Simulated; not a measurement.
# GaAsSe2: what a guessed cell relaxes into

The task: take a trial cell of GaAsSe2 to zero force and stress.

Method: DFT PBE, scalar-relativistic, plane waves, PAW.

**1. The structure to begin with**

Symmetry: P6/mmm, No. 191, hexagonal system. The conventional cell has a = 4.980 Å, b = 4.980 Å, c = 8.140 Å, α = 90.00°, β = 90.00°, γ = 120.00°. Around Ga (site symmetry 6/mmm) lie 2 As at 4.07 Å. Around As (site symmetry 6/mmm) lie 6 Se at 2.87 Å and 2 Ga at 4.07 Å. Se (site symmetry -6m2) is surrounded by 3 Se at 2.87 Å and 3 As at 2.87 Å.

Coordinates:

```xyz
4
Lattice="4.9796 0.0000 0.0000 -2.4898 4.3124 0.0000 0.0000 0.0000 8.1400" Properties=species:S:1:pos:R:3 pbc="T T T"
Ga    0.0000    0.0000    4.0700
As    0.0000    0.0000    0.0000
Se    0.0000    2.8750    0.0000
Se    2.4898    1.4375    0.0000
```

The cell is invented: random cell by space group and Wyckoff sites (P6/mmm, No. 191). Its size is a rough estimate.

**2. Probe: one point on a coarse mesh**

Contents of input.yaml:

```yaml
crystal:
  lattice:
    - [4.97957918, 0.0, 0.0]
    - [-2.48978959, 4.31244207, 0.0]
    - [0.0, 0.0, 8.13998667]
  atoms:
    - { symbol: Ga, position: [0.0, 0.0, 0.5] }
    - { symbol: As, position: [0.0, 0.0, 0.0] }
    - { symbol: Se, position: [0.33333333, 0.66666667, 0.0] }
    - { symbol: Se, position: [0.66666667, 0.33333333, 0.0] }
basis:
  ecutwfc: 420
kpoints:
  mp_grid: { grid: [6, 6, 2] }
hamiltonian:
  xc: pbe
scf:
  occupations: { method: gaussian, width: 0.1 }
  lower_state_search: "off"
output:
  forces: true
  stress: true
  eigenvalues: true
```

Command:

```bash
$ dft run input.yaml --threads 1 --pin off --max-ram 2560MiB --backend cpu --events-out ev --progress --plain --runs-dir out
```

Output, shortened:

```text
[...]
SCF converged after 11 iterations
Free energy (F): -19574.057431 eV
[...]
E sigma→0 (E₀):  -19574.039666 eV
Entropy (-TS):   -0.035530 eV (-8.883 meV/atom)
Fermi energy:    2.904176 eV
[...]
--- Forces (eV/Å), atoms counted from 1 ---
  atom   1  Ga    -0.00000000     0.00000000     0.00000000
  atom   2  As     0.00000000     0.00000000     0.00000000
  atom   3  Se    -0.00000000    -0.00000000     0.00000000
  atom   4  Se     0.00000000     0.00000000     0.00000000
[...]
--- Stress (GPa, compression-positive) ---
       -1.178277      -0.000000       0.000000
        0.000000      -1.178277       0.000000
        0.000000       0.000000      -3.473075
  P = ⅓ Tr σ = -1.9432 GPa (-19.432 kbar)
--- Band table (eV; the first three rows and the last of 14) ---
[...]
```

It took 3.8 s on 1 thread of Intel Xeon Platinum 8488C (Sapphire Rapids), shared host; peak memory 0.52 GiB.

Read-out: pressure -1.9 GPa, largest force 0.00 eV/Å, gap on this mesh none (metal). A cheap, loose relaxation comes first.

**3. Coarse relaxation**

Edit input.yaml of step 2 so:

```diff
@@ -23 +23,6 @@
   eigenvalues: true
+relax:
+  adjacent_minimum: "off"
+  f_tol: 0.04
+  max_steps: 70
+  cell: { stress_tol: 0.4 }
```

Command:

```bash
$ dft run input.yaml --threads 1 --pin off --max-ram 2560MiB --backend cpu --events-out ev --progress --plain --runs-dir out
```

Output:

```text
Warning: RAYON_NUM_THREADS=1 ignored (pool sized by the plan → 1); use --threads N
Engine: dft, x86_64-unknown-linux-gnu
Pseudopotentials: kind: paw
Pseudopotential: Ga, paw, valence charge 13, recommended cutoff 420 eV (normal), Ga.paw
Pseudopotential: As, paw, valence charge 15, recommended cutoff 420 eV (normal), As.paw
Pseudopotential: Se, paw, valence charge 16, recommended cutoff 420 eV (normal), Se.paw
Functional definition: PBE
  parameter kappa = 0.804
  parameter beta = 0.06672455060314922
  exchange = pbe_x(kappa = kappa, mu = beta*pi^2/3)
  correlation = pbe_c(beta = beta)
Crystal: 4 atoms, lattice volume = 174.799 Å³
Basis set: ecut = 420 eV, 3405 PW (Γ), exchange–correlation on 72×72×120 points (8 copies of the dense FFT grid, shifted against one another)
Bands: 36, of which v1, the nominal top of the filled ones, is band 30 counted from 1 (29 counted from 0)
Symmetry: 24 space group operations
Space group: P6/mmm (ITA 191), of the structure as read, at distance tolerance 5.6e-5 Å
k-points: 14 of 72
Non-local potential: Ga, projectors of the file, l = 0: 2, l = 1: 2, l = 2: 3, l = 3: 1
Non-local potential: As, projectors of the file, l = 0: 2, l = 1: 2, l = 2: 3, l = 3: 1
Non-local potential: Se, projectors of the file, l = 0: 2, l = 1: 2, l = 2: 3, l = 3: 1
PAW form: soft (Blöchl's): semilocal exchange-correlation on the pseudo side does not see the compensation charge
PAW one-centre angular grid: Ga, 590 points (default); XC on 64 Gauss nodes
PAW one-centre angular grid: As, 590 points (default); XC on 64 Gauss nodes
PAW one-centre angular grid: Se, 590 points (default); XC on 64 Gauss nodes
Initial density: superposition of atomic densities (neutral atoms: chi_scale 0, normalization atom), corrected by the library's trained network
Initial wavefunctions: pseudopotential atomic-orbital guess
Functional: x = pbe(κ = 0.804, μ = 0.2195149727645171), c = pbe(β = 0.06672455060314922)
SCF iter   1: F=—  HF=-19574.252449 eV  |F-HF|=—  |Δ(HF+E_count)|=         —  Δρ=8.97e-3  dr2=1.18e0  ethr=1.77e-3  ⟨swp⟩=5.8  Hψ=1768  notcnv=0
preconditioner: auto → LDOS  [insulator: Δε(μ)=0.105 eV  Ē_g=10.676 eV  σ=0.100 eV  W_gap=0.53  n_scr=34 (ndim 8)  ℏωp=15.4 eV  f_vac=0.355  D(μ)=2.01/eV (n_scr^D=2)  ε∞_Penn≈3.1  β→1.0]
SCF iter   2: F=—  HF=-19574.633136 eV  |F-HF|=—  |Δ(HF+E_count)|=   3.81e-1  Δρ=2.34e-2  dr2=9.83e0  ethr=1.77e-3  ⟨swp⟩=3.0  Hψ=811  notcnv=0  defer=17  recentre
SCF iter   3: F=—  HF=-19574.127691 eV  |F-HF|=—  |Δ(HF+E_count)|=   5.05e-1  Δρ=6.00e-3  dr2=5.87e-1  ethr=1.77e-3  ⟨swp⟩=2.8  Hψ=743  notcnv=0  defer=4
SCF iter   4: F=—  HF=-19574.059005 eV  |F-HF|=—  |Δ(HF+E_count)|=   6.87e-2  Δρ=2.35e-3  dr2=3.42e-2  ethr=9.78e-4  ⟨swp⟩=2.1  Hψ=637  notcnv=0  defer=2
SCF iter   5: F=—  HF=-19574.066285 eV  |F-HF|=—  |Δ(HF+E_count)|=   7.28e-3  Δρ=3.34e-3  dr2=5.61e-2  ethr=5.69e-5  ⟨swp⟩=2.0  Hψ=704  notcnv=0  defer=2
SCF iter   6: F=—  HF=-19574.060903 eV  |F-HF|=—  |Δ(HF+E_count)|=   5.38e-3  Δρ=2.19e-3  dr2=1.85e-2  ethr=5.69e-5  ⟨swp⟩=2.0  Hψ=590  notcnv=0  defer=2
SCF iter   7: F=—  HF=-19574.058736 eV  |F-HF|=—  |Δ(HF+E_count)|=   2.17e-3  Δρ=1.06e-3  dr2=1.60e-2  ethr=3.08e-5  ⟨swp⟩=1.0  Hψ=489  notcnv=0  defer=2
SCF iter   8: F=—  HF=-19574.057436 eV  |F-HF|=—  |Δ(HF+E_count)|=   1.30e-3  Δρ=1.16e-4  dr2=2.23e-4  ethr=2.67e-5  ⟨swp⟩=1.0  Hψ=489  notcnv=0  defer=2
SCF iter   9: F=—  HF=-19574.057443 eV  |F-HF|=—  |Δ(HF+E_count)|=   7.21e-6  Δρ=4.66e-5  dr2=7.22e-6  ethr=3.72e-7  ⟨swp⟩=1.9  Hψ=557  notcnv=0  defer=1
SCF iter  10: F=—  HF=-19574.057430 eV  |F-HF|=—  |Δ(HF+E_count)|=   1.30e-5  Δρ=1.29e-5  dr2=5.67e-7  ethr=1.20e-8  ⟨swp⟩=2.0  Hψ=592  notcnv=0  defer=1
SCF iter  11: F=-19574.057431 eV  HF=-19574.057431 eV  |F-HF|=5.49e-10  |Δ(HF+E_count)|=   4.43e-7  Δρ=4.03e-6  dr2=3.54e-8  ethr=1.67e-10  ⟨swp⟩=6.9  Hψ=2103  notcnv=0
SCF 1 converged in 11 iterations: F = -19574.057431 eV  dr2 = 3.54e-8
relax step   1: F+E_penalty+E_count = -19574.05743094 eV  Δ(F+E_penalty+E_count) = +0.000e0 eV  max|allowed force component| = 1.272e-17 eV/Å  Δτ_max = 0.0000 Å  P = -1.943 GPa  Ω = 174.799 Å³  (11 SCF iters, dr2 threshold 1.00e-7 eV, accepted)
Crystal: 4 atoms, lattice volume = 165.397 Å³
Basis set: ecut = 420 eV, 3273 PW (Γ), exchange–correlation on 72×72×120 points (8 copies of the dense FFT grid, shifted against one another)
Initial density: handed on by an earlier stage of this run
Initial wavefunctions: those handed on with the density
iter 1 solved again at ethr=4.59e-5 eV; its pass at ethr=3.10e-3 eV (dr2=2.75e-2 eV) is discarded
SCF iter   1: F=—  HF=-19574.209948 eV  |F-HF|=—  |Δ(HF+E_count)|=         —  Δρ=2.33e-3  dr2=2.76e-2  ethr=4.59e-5  ⟨swp⟩=1.0  Hψ=2297  notcnv=0
preconditioner: auto → LDOS  [metal: Δε(μ)=0.026 eV  Ē_g=10.878 eV  σ=0.100 eV  W_gap=0.15  n_scr=34 (ndim 8)  ℏωp=15.8 eV  f_vac=0.332  D(μ)=7.36/eV (n_scr^D=66)  β→1.0]
SCF iter   2: F=—  HF=-19574.206378 eV  |F-HF|=—  |Δ(HF+E_count)|=   3.57e-3  Δρ=9.13e-4  dr2=4.55e-3  ethr=4.59e-5  ⟨swp⟩=2.0  Hψ=582  notcnv=0
SCF iter   3: F=—  HF=-19574.206366 eV  |F-HF|=—  |Δ(HF+E_count)|=   1.18e-5  Δρ=6.40e-4  dr2=7.46e-4  ethr=7.58e-6  ⟨swp⟩=2.0  Hψ=649  notcnv=0
SCF iter   4: F=—  HF=-19574.205992 eV  |F-HF|=—  |Δ(HF+E_count)|=   3.73e-4  Δρ=2.32e-4  dr2=2.84e-4  ethr=1.24e-6  ⟨swp⟩=2.0  Hψ=661  notcnv=0
SCF iter   5: F=—  HF=-19574.205950 eV  |F-HF|=—  |Δ(HF+E_count)|=   4.22e-5  Δρ=1.66e-4  dr2=1.66e-4  ethr=4.73e-7  ⟨swp⟩=1.0  Hψ=504  notcnv=0
SCF iter   6: F=—  HF=-19574.205930 eV  |F-HF|=—  |Δ(HF+E_count)|=   2.07e-5  Δρ=6.40e-5  dr2=2.68e-5  ethr=2.76e-7  ⟨swp⟩=2.0  Hψ=593  notcnv=0
SCF iter   7: F=—  HF=-19574.205926 eV  |F-HF|=—  |Δ(HF+E_count)|=   3.42e-6  Δρ=1.03e-5  dr2=8.54e-7  ethr=4.46e-8  ⟨swp⟩=2.0  Hψ=625  notcnv=0
SCF iter   8: F=-19574.205926 eV  HF=-19574.205926 eV  |F-HF|=1.37e-8  |Δ(HF+E_count)|=   5.72e-8  Δρ=2.53e-6  dr2=2.97e-8  ethr=6.67e-10  ⟨swp⟩=5.0  Hψ=2045  notcnv=0
SCF 2 converged in 8 iterations: F = -19574.205926 eV  dr2 = 2.97e-8
relax step   2: F+E_penalty+E_count = -19574.20592615 eV  Δ(F+E_penalty+E_count) = -1.485e-1 eV  max|allowed force component| = 2.776e-17 eV/Å  Δτ_max = 0.0000 Å  P = -1.346 GPa  Ω = 165.397 Å³  energy of the carried Pulay correction = +5.247e-4 eV  (8 SCF iters, dr2 threshold 4.00e-7 eV, accepted)
Crystal: 4 atoms, lattice volume = 156.637 Å³
Basis set: ecut = 420 eV, 3019 PW (Γ), exchange–correlation on 72×72×120 points (8 copies of the dense FFT grid, shifted against one another)
iter 1 solved again at ethr=9.10e-5 eV; its pass at ethr=3.10e-3 eV (dr2=5.46e-2 eV) is discarded
SCF iter   1: F=—  HF=-19574.446079 eV  |F-HF|=—  |Δ(HF+E_count)|=         —  Δρ=2.97e-3  dr2=5.41e-2  ethr=9.10e-5  ⟨swp⟩=2.0  Hψ=2917  notcnv=0
preconditioner: auto → LDOS  [metal: Δε(μ)=0.085 eV  Ē_g=10.971 eV  σ=0.100 eV  W_gap=0.44  n_scr=34 (ndim 8)  ℏωp=16.3 eV  f_vac=0.305  D(μ)=4.68/eV (n_scr^D=34)  β→1.0]
SCF iter   2: F=—  HF=-19574.439216 eV  |F-HF|=—  |Δ(HF+E_count)|=   6.86e-3  Δρ=1.21e-3  dr2=1.43e-2  ethr=9.02e-5  ⟨swp⟩=1.1  Hψ=512  notcnv=0
SCF iter   3: F=—  HF=-19574.439369 eV  |F-HF|=—  |Δ(HF+E_count)|=   1.53e-4  Δρ=9.80e-4  dr2=2.22e-3  ethr=2.38e-5  ⟨swp⟩=2.0  Hψ=682  notcnv=0
SCF iter   4: F=—  HF=-19574.438195 eV  |F-HF|=—  |Δ(HF+E_count)|=   1.17e-3  Δρ=3.71e-4  dr2=2.06e-4  ethr=3.69e-6  ⟨swp⟩=3.0  Hψ=809  notcnv=0
SCF iter   5: F=—  HF=-19574.438082 eV  |F-HF|=—  |Δ(HF+E_count)|=   1.13e-4  Δρ=5.23e-5  dr2=6.59e-6  ethr=3.43e-7  ⟨swp⟩=3.0  Hψ=720  notcnv=0
SCF iter   6: F=—  HF=-19574.438092 eV  |F-HF|=—  |Δ(HF+E_count)|=   9.75e-6  Δρ=1.90e-5  dr2=1.26e-6  ethr=1.10e-8  ⟨swp⟩=2.0  Hψ=915  notcnv=0
SCF iter   7: F=-19574.438093 eV  HF=-19574.438093 eV  |F-HF|=1.20e-7  |Δ(HF+E_count)|=   1.42e-6  Δρ=6.73e-6  dr2=1.74e-7  ethr=6.67e-10  ⟨swp⟩=7.0  Hψ=2417  notcnv=0
SCF 3 converged in 7 iterations: F = -19574.438093 eV  dr2 = 1.74e-7
relax step   3: F+E_penalty+E_count = -19574.43809331 eV  Δ(F+E_penalty+E_count) = -2.322e-1 eV  max|allowed force component| = 1.850e-17 eV/Å  Δτ_max = 0.0000 Å  P = -1.303 GPa  Ω = 156.637 Å³  energy of the carried Pulay correction = +1.038e-3 eV  (7 SCF iters, dr2 threshold 4.00e-7 eV, accepted)
[... from here on, the SCF cycles and remarks between the steps are left out ...]
relax step   4: F+E_penalty+E_count = -19574.70313273 eV  Δ(F+E_penalty+E_count) = -2.650e-1 eV  max|allowed force component| = 3.701e-17 eV/Å  Δτ_max = 0.0000 Å  P = -1.326 GPa  Ω = 148.689 Å³  energy of the carried Pulay correction = +1.528e-3 eV  (7 SCF iters, dr2 threshold 4.00e-7 eV, accepted)
relax step   5: F+E_penalty+E_count = -19574.99145903 eV  Δ(F+E_penalty+E_count) = -2.883e-1 eV  max|allowed force component| = 1.850e-17 eV/Å  Δτ_max = 0.0000 Å  P = -1.318 GPa  Ω = 140.993 Å³  energy of the carried Pulay correction = +2.026e-3 eV  (7 SCF iters, dr2 threshold 4.00e-7 eV, accepted)
relax step   6: F+E_penalty+E_count = -19575.28678766 eV  Δ(F+E_penalty+E_count) = -2.953e-1 eV  max|allowed force component| = 3.701e-17 eV/Å  Δτ_max = 0.0000 Å  P = -1.396 GPa  Ω = 133.301 Å³  energy of the carried Pulay correction = +2.549e-3 eV  (8 SCF iters, dr2 threshold 4.00e-7 eV, accepted)
relax step   7: F+E_penalty+E_count = -19575.60273459 eV  Δ(F+E_penalty+E_count) = -3.159e-1 eV  max|allowed force component| = 1.850e-17 eV/Å  Δτ_max = 0.0000 Å  P = -1.612 GPa  Ω = 125.460 Å³  energy of the carried Pulay correction = +3.111e-3 eV  (8 SCF iters, dr2 threshold 4.00e-7 eV, accepted)
relax step   8: F+E_penalty+E_count = -19576.05164186 eV  Δ(F+E_penalty+E_count) = -4.489e-1 eV  max|allowed force component| = 3.701e-17 eV/Å  Δτ_max = 0.0000 Å  P = -1.801 GPa  Ω = 117.591 Å³  energy of the carried Pulay correction = +3.705e-3 eV  (6 SCF iters, dr2 threshold 4.00e-7 eV, accepted)
relax step   9: F+E_penalty+E_count = -19576.39871626 eV  Δ(F+E_penalty+E_count) = -3.471e-1 eV  max|allowed force component| = 9.252e-18 eV/Å  Δτ_max = 0.0000 Å  P = -0.524 GPa  Ω = 109.911 Å³  energy of the carried Pulay correction = +4.316e-3 eV  (8 SCF iters, dr2 threshold 4.00e-7 eV, accepted)
relax step  10: F+E_penalty+E_count = -19576.40154893 eV  Δ(F+E_penalty+E_count) = -2.833e-3 eV  max|allowed force component| = 6.361e-18 eV/Å  Δτ_max = 0.0000 Å  P = +0.417 GPa  Ω = 107.214 Å³  energy of the carried Pulay correction = +4.538e-3 eV  (8 SCF iters, dr2 threshold 4.00e-7 eV, accepted)
relax step  11: F+E_penalty+E_count = -19576.42434697 eV  Δ(F+E_penalty+E_count) = -2.280e-2 eV  max|allowed force component| = 2.313e-17 eV/Å  Δτ_max = 0.0000 Å  P = -0.065 GPa  Ω = 108.372 Å³  energy of the carried Pulay correction = +4.442e-3 eV  (7 SCF iters, dr2 threshold 4.00e-7 eV, accepted)
Basis set: ecut = 420 eV, 2135 PW (Γ), exchange–correlation on 72×72×72 points (8 copies of the dense FFT grid, shifted against one another)
Initial wavefunctions: pseudopotential atomic-orbital guess (no wavefunctions were taken with the density)
iter 1 solved again at ethr=5.30e-8 eV; its pass at ethr=3.10e-3 eV (dr2=3.18e-5 eV) is discarded
SCF iter   1: F=—  HF=-19576.421837 eV  |F-HF|=—  |Δ(HF+E_count)|=         —  Δρ=1.98e-4  dr2=7.09e-6  ethr=5.30e-8  ⟨swp⟩=3.0  Hψ=3197  notcnv=0
preconditioner: auto → Resta (q_TF=auto, 2.472 Å⁻¹)  ε∞=3.7  [insulator: Δε(μ)=0.291 eV  Ē_g=11.809 eV  σ=0.100 eV  W_gap=0.69  n_scr=20 (ndim 8)  ℏωp=19.5 eV  f_vac=0.153  D(μ)=0.95/eV (n_scr^D=0)  ε∞_Penn≈3.7]
SCF iter   2: F=—  HF=-19576.422312 eV  |F-HF|=—  |Δ(HF+E_count)|=   4.75e-4  Δρ=1.38e-4  dr2=6.50e-6  ethr=1.18e-8  ⟨swp⟩=2.0  Hψ=904  notcnv=0
SCF iter   3: F=—  HF=-19576.422466 eV  |F-HF|=—  |Δ(HF+E_count)|=   1.54e-4  Δρ=2.65e-5  dr2=1.54e-7  ethr=1.08e-8  ⟨swp⟩=2.0  Hψ=683  notcnv=0
SCF iter   4: F=—  HF=-19576.422473 eV  |F-HF|=—  |Δ(HF+E_count)|=   7.39e-6  Δρ=4.82e-6  dr2=1.65e-8  ethr=2.57e-10  ⟨swp⟩=2.4  Hψ=720  notcnv=0
SCF iter   5: F=—  HF=-19576.422473 eV  |F-HF|=—  |Δ(HF+E_count)|=   3.53e-8  Δρ=2.24e-6  dr2=2.52e-9  ethr=4.27e-12  ⟨swp⟩=4.6  Hψ=1912  notcnv=0
SCF iter   6: F=-19576.422473 eV  HF=-19576.422473 eV  |F-HF|=4.29e-9  |Δ(HF+E_count)|=   6.65e-9  Δρ=5.52e-7  dr2=1.67e-10  ethr=4.20e-12  ⟨swp⟩=4.1  Hψ=1663  notcnv=0
SCF 12 converged in 6 iterations: F = -19576.422473 eV  dr2 = 1.67e-10
relax step  12: F+E_penalty+E_count = -19576.42247337 eV  Δ(F+E_penalty+E_count) = +1.874e-3 eV  max|allowed force component| = 1.388e-17 eV/Å  Δτ_max = 0.0000 Å  P = -0.070 GPa  Ω = 108.372 Å³  stress off target by 1.60e-1 GPa  SCF on the basis re-selected at this cell (its energy is not comparable with the rows above)  (6 SCF iters)
basis re-selected at this cell: Δ(F+E_penalty+E_count) = +1.874e-3 eV, ΔP = -0.004 GPa vs the last step (what re-selecting the basis moved, of the pressure what is left beyond the Pulay correction that the steps carried, after the strain that the cell walked since its last selection, with what the two solves' SCF thresholds leave and, on support functions, any second-order correction that the steps lacked; it is no measure of the basis error at this ecutwfc). The dense FFT grid was sized anew with the basis: this SCF ran on 36×36×36 points, the steps before it on 36×36×60, so part of this shift can come from that change (see relax.cell in the input reference). This SCF's stress stands 1.60e-1 GPa from its target on what of the cell is left free (relax.cell.stress_tol is 4.00e-1 GPa) and its largest allowed force component is 1.39e-17 eV/Å (relax.f_tol is 4.00e-2 eV/Å): within both
SCF converged after 6 iterations
Free energy (F): -19576.422473 eV
Harris-Foulkes:  -19576.422473 eV  (|F-HF|=4.29e-9)
Internal energy: -19576.417730 eV  (E = F + TS)
E sigma→0 (E₀):  -19576.420102 eV
Entropy (-TS):   -0.004743 eV (-1.186 meV/atom)
Fermi energy:    7.085375 eV
--- Per-component energies (eV) ---
  E_band       = -1179.516547
  E_kinetic    = 448.439093
  E_local      = -9689.010651  (includes V_loc(G=0)·N_el)
  E_nonlocal   = -1439.039182
  E_hartree    = 4782.217025
  E_xc         = -354.984366
  E_vxc        = -330.632701  (∫ρ·V_xc dr)
  E_paw        = -7641.722543  (= ΣΔE_a)
  E_vpaw       = 266.293231  (= ΣTr[D̂ρ^β])
  E_aug_tail   = -0.001293  (compensation charges beyond the density's cutoff)
  E_ewald      = -5682.315815
  E_smearing   = -0.004743  (= −TS)
  E_closure    = -0.000000  (closes the sum)
  Σ components = -19576.422473   (vs F -19576.422473, Δ=0.00e0)
--- Forces (eV/Å), atoms counted from 1 ---
  atom   1  Ga     0.00000000    -0.00000000     0.00000000
  atom   2  As     0.00000000     0.00000000     0.00000000
  atom   3  Se     0.00000000    -0.00000000     0.00000000
  atom   4  Se     0.00000000     0.00000000     0.00000000
  max |Σ_I F_I| component: 2.50e-30 eV/Å
--- Stress (GPa, compression-positive) ---
       -0.024645      -0.000000       0.000000
        0.000000      -0.024645       0.000000
        0.000000       0.000000      -0.159655
  P = ⅓ Tr σ = -0.0696 GPa (-0.696 kbar)
--- Band table (eV; the first three rows and the last of 14) ---
  k-point 0: bands = ["-41.0013", "-41.0013", "-40.9945", "-40.9945", "-40.7947", "-40.7947", "-40.7914", "-40.7914", "-40.7293", "-40.7213", "-29.4926", "-29.4926", "-29.4852", "-29.4776", "-29.4776", "-8.9397", "-8.8372", "-8.8372", "-8.7699", "-8.7699", "-7.7497", "-4.0263", "-3.1326", "2.0220", "2.7823", "2.7823", "2.8168", "2.8649", "2.8649", "5.7554", "6.9842", "9.9702", "9.9702", "11.8453", "11.8453", "12.1420"]
  k-point 1: bands = ["-41.0013", "-41.0013", "-40.9945", "-40.9945", "-40.7947", "-40.7947", "-40.7914", "-40.7914", "-40.7293", "-40.7213", "-29.4926", "-29.4926", "-29.4843", "-29.4775", "-29.4775", "-8.8382", "-8.8370", "-8.8370", "-8.7743", "-8.7743", "-7.7581", "-4.0084", "-2.9460", "-0.6176", "2.8280", "2.8280", "3.1098", "3.1098", "4.8262", "6.6600", "8.5323", "8.5323", "9.3484", "10.6255", "11.5186", "11.5186"]
  k-point 2: bands = ["-41.0021", "-41.0014", "-40.9944", "-40.9937", "-40.7948", "-40.7945", "-40.7915", "-40.7913", "-40.7288", "-40.7218", "-29.4926", "-29.4926", "-29.4852", "-29.4776", "-29.4776", "-8.9285", "-8.8373", "-8.8368", "-8.7701", "-8.7699", "-7.5763", "-4.3140", "-3.4402", "1.7963", "2.1632", "2.2994", "2.9401", "4.2173", "4.6276", "5.5592", "6.7447", "9.0581", "9.7901", "10.6447", "11.4725", "13.0134"]
  k-point 13: bands = ["-41.0051", "-40.9979", "-40.9979", "-40.9906", "-40.7950", "-40.7930", "-40.7930", "-40.7911", "-40.7252", "-40.7252", "-29.4925", "-29.4925", "-29.4843", "-29.4775", "-29.4775", "-8.8377", "-8.8363", "-8.8363", "-8.7773", "-8.7773", "-5.9050", "-5.9050", "-4.8340", "-0.1172", "3.5952", "3.5952", "3.5973", "4.3176", "4.3176", "8.7749", "9.1971", "9.1971", "9.4593", "9.4593", "9.8063", "11.0691"]
--- Relaxed structure (11 steps of the walk, 11 accepted, 1 SCFs on fresh bases) ---
  F+E_penalty+E_count = -19576.42247337 eV   max|allowed force component| = 1.388e-17 eV/Å   (the final SCF, on the basis selected at the relaxed cell)
  cell:  # Å, volume = 108.3720 Å³
    - [5.014976685910417, 0.0, 0.0]
    - [-2.5074883429552086, 4.343097209385116, 0.0]
    - [0.0, 0.0, 4.975637463046074]
  atoms:
    - { symbol: Ga, position: [-3.57457665832705e-35, -5.698782305286358e-35, 0.5] }
    - { symbol: As, position: [8.302865118418967e-35, 7.420047164842237e-35, 0.0] }
    - { symbol: Se, position: [0.3333333333333333, 0.6666666666666666, 0.0] }
    - { symbol: Se, position: [0.6666666666666666, 0.3333333333333333, 0.0] }
```

It took 45 s on 1 thread of Intel Xeon Platinum 8488C (Sapphire Rapids), shared host; peak memory 0.55 GiB.

Relaxation path:

| step | energy from step 1 (eV/cell) | largest force component (eV/Å) | pressure (GPa) | volume (Å³) |
| --- | --- | --- | --- | --- |
| 1 | 0.0000 | 0.0000 | -1.94 | 174.80 |
| 2 | -0.1485 | 0.0000 | -1.35 | 165.40 |
| 3 | -0.3807 | 0.0000 | -1.30 | 156.64 |
| 4 | -0.6457 | 0.0000 | -1.33 | 148.69 |
| 5 | -0.9340 | 0.0000 | -1.32 | 140.99 |
| 6 | -1.2294 | 0.0000 | -1.40 | 133.30 |
| 7 | -1.5453 | 0.0000 | -1.61 | 125.46 |
| 8 | -1.9942 | 0.0000 | -1.80 | 117.59 |
| 9 | -2.3413 | 0.0000 | -0.52 | 109.91 |
| 10 | -2.3441 | 0.0000 | 0.42 | 107.21 |
| 11 | -2.3669 | 0.0000 | -0.07 | 108.37 |
| 12 | -2.3650 | 0.0000 | -0.07 | 108.37 |

Step 1 is the start. Step 12 repeats the geometry before it on a plane-wave basis chosen anew for that cell, so its energy need not be comparable with the rows above.

|  | before | after | change |
| --- | --- | --- | --- |
| a (Å) | 4.980 | 5.015 | +0.7 % |
| b (Å) | 4.980 | 5.015 | +0.7 % |
| c (Å) | 8.140 | 4.976 | -38.9 % |
| volume (Å³/atom) | 43.70 | 27.09 | -38.0 % |
| shortest distance (Å) | 2.875 | 2.488 | -13.5 % |
| space group (0.01 Å) | P6/mmm | P6/mmm | same |

The run keeps the 24 symmetry operations of the start, so it could not have lowered the symmetry.

[end of part 1 of 3]
